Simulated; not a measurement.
Debugging a test of scalar relativity of GeH₃N, SMILES [N][GeH3] (the DFT code, driven from Python).

Contents of `geh3n.xyz`:
```text
5

N     1.78650   -0.21820    0.07910
Ge   -0.06230    0.00760   -0.00280
H    -0.39020    1.30640   -0.78280
H    -0.63460    0.10950    1.43430
H    -0.69940   -1.20540   -0.72790
```

Script `x2c_geh3n.py`:
```python
'''Scalar relativity in GeH3N.'''

import dft
import numpy as np


def main() -> None:
    mol = dft.Crystal.molecule_from_extxyz('geh3n.xyz')

    base = (
        mol.calculation()
        .functional('PBE', dispersion='d4')
        .spin('collinear', total=6)
        .forces()
    )
    # a set contracted for a scalar-relativistic Hamiltonian goes with the relativistic run
    sets = {'none': 'cc-pVTZ', 'scalar': 'cc-pVTZ-DK'}
    found = {kind: base.basis(gaussian=basis).pseudopotentials(relativity=kind).run(threads=1).report for kind, basis in sets.items()}
    for kind, each in found.items():
        dipole = 4.803205 * np.linalg.norm(each['charge_distribution']['dipole_moment_e_ang'])
        print(f'{kind:7s} E = {each["free_energy_ev"]:.4f} eV  dipole {dipole:.3f} D  largest force component {np.abs(each["forces_ev_ang"]).max():.4f} eV/A')
    print(f'relativity lowers the total energy by {found["none"]["free_energy_ev"] - found["scalar"]["free_energy_ev"]:.3f} eV')


if __name__ == '__main__':
    main()
```

```console
$ python x2c_geh3n.py
none    E = -58029.9847 eV  dipole 2.033 D  largest force component 7.6455 eV/A
scalar  E = -58624.2147 eV  dipole 2.001 D  largest force component 7.6257 eV/A
relativity lowers the total energy by 594.230 eV
```

The script ran to its end, but the result can't be trusted. Why?

The fault: the spin state is higher than the ground state's. The change:

```diff
--- before
+++ after
@@ -12,3 +12,3 @@
         .functional('PBE', dispersion='d4')
-        .spin('collinear', total=6)
+        .spin('collinear', total=2)
         .forces()
```

With that change:

```console
$ python x2c_geh3n.py
none    E = -58044.4787 eV  dipole 1.641 D  largest force component 0.6789 eV/A
scalar  E = -58638.5067 eV  dipole 1.628 D  largest force component 0.6968 eV/A
relativity lowers the total energy by 594.028 eV
```

Caveats:
- Total energies depend on the basis set; only differences at equal settings carry meaning.
- The geometry is a force-field or estimated start, not a minimum of this method. The basis set changes with the Hamiltonian (a set recontracted for scalar relativity), and most of the change in the total lies in the cores.
- The species is open-shell (spin multiplicity 3).
- Run time: 8 s on 1 thread of Arm Neoverse V1, on a shared host, peak memory 0.22 GiB.
